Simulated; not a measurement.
**KH: a single-point run**

Aim: a sound single-point run of KH. The structure is shown as the input types it. The cell is built on a prototype (CsCl type) and needn't be the phase found in nature.

Computed with an electronic-structure code (density functional or hybrid calculation with the settings of its input, plane waves (as first typed), unless a step's input says otherwise).

1 further run of the same task is left out (for a known fault of the program).

**1. The starting structure**

Symmetry: Pm-3m, No. 221, cubic system. Conventional cell: a = 3.364 Å, b = 3.364 Å, c = 3.364 Å, α = 90.00°, β = 90.00°, γ = 90.00°. K (site symmetry m-3m) is surrounded by 8 H at 2.91 Å. H (site symmetry m-3m) has 8 K at 2.91 Å as nearest neighbours.

As a file:

```
CELL_PARAMETERS angstrom
3.36441 0.00000 0.00000
0.00000 3.36441 0.00000
0.00000 0.00000 3.36441
ATOMIC_POSITIONS crystal
K 0.00000 0.00000 0.00000
H 0.50000 0.50000 0.50000
```

**2. Input and run**

File input.yaml:

```yaml
crystal:
  lattice:
    - [3.3644112237, 0.0, 0.0]
    - [0.0, 3.3644112237, 0.0]
    - [0.0, 0.0, 3.3644112237]
  atoms:
    - { symbol: K, position: [0.0, 0.0, 0.0] }
    - { symbol: H, position: [0.5, 0.5, 0.5] }
kpoints:
  mp_grid: { grid: [6, 6, 6] }
hamiltonian:
  xc: pbesol
scf:
  occupations: { method: gaussian, width: 1.5 }
  n_extra_bands: 4
output:
  forces: true
  stress: true
  eigenvalues: true
```

Started as:

```console
$ dft run input.yaml --threads 4 --pin off --max-ram 3686MiB --backend cpu --events-out ev --progress --plain --runs-dir out
```

**Question.** How will this run end, and is anything wrong with its input?

The run converged and reported no error. Convergence says nothing about whether the input makes sense.

The suspect setting: scf.occupations.method is gaussian; scf.occupations.width is 1.5. The width is far wider than usual, so occupations near the Fermi level are blurred and the entropy term grows.

The test: delete scf.occupations.width (the default then holds) and set scf.occupations.method to fixed.

Of two timed runs behind this (inputs of 2 atoms), the shorter took 0.35 s of wall time and the longer 0.42 s, on 4 threads (processor not recorded). For example: PBEsol single point, 0.42 s. The program was a development build.
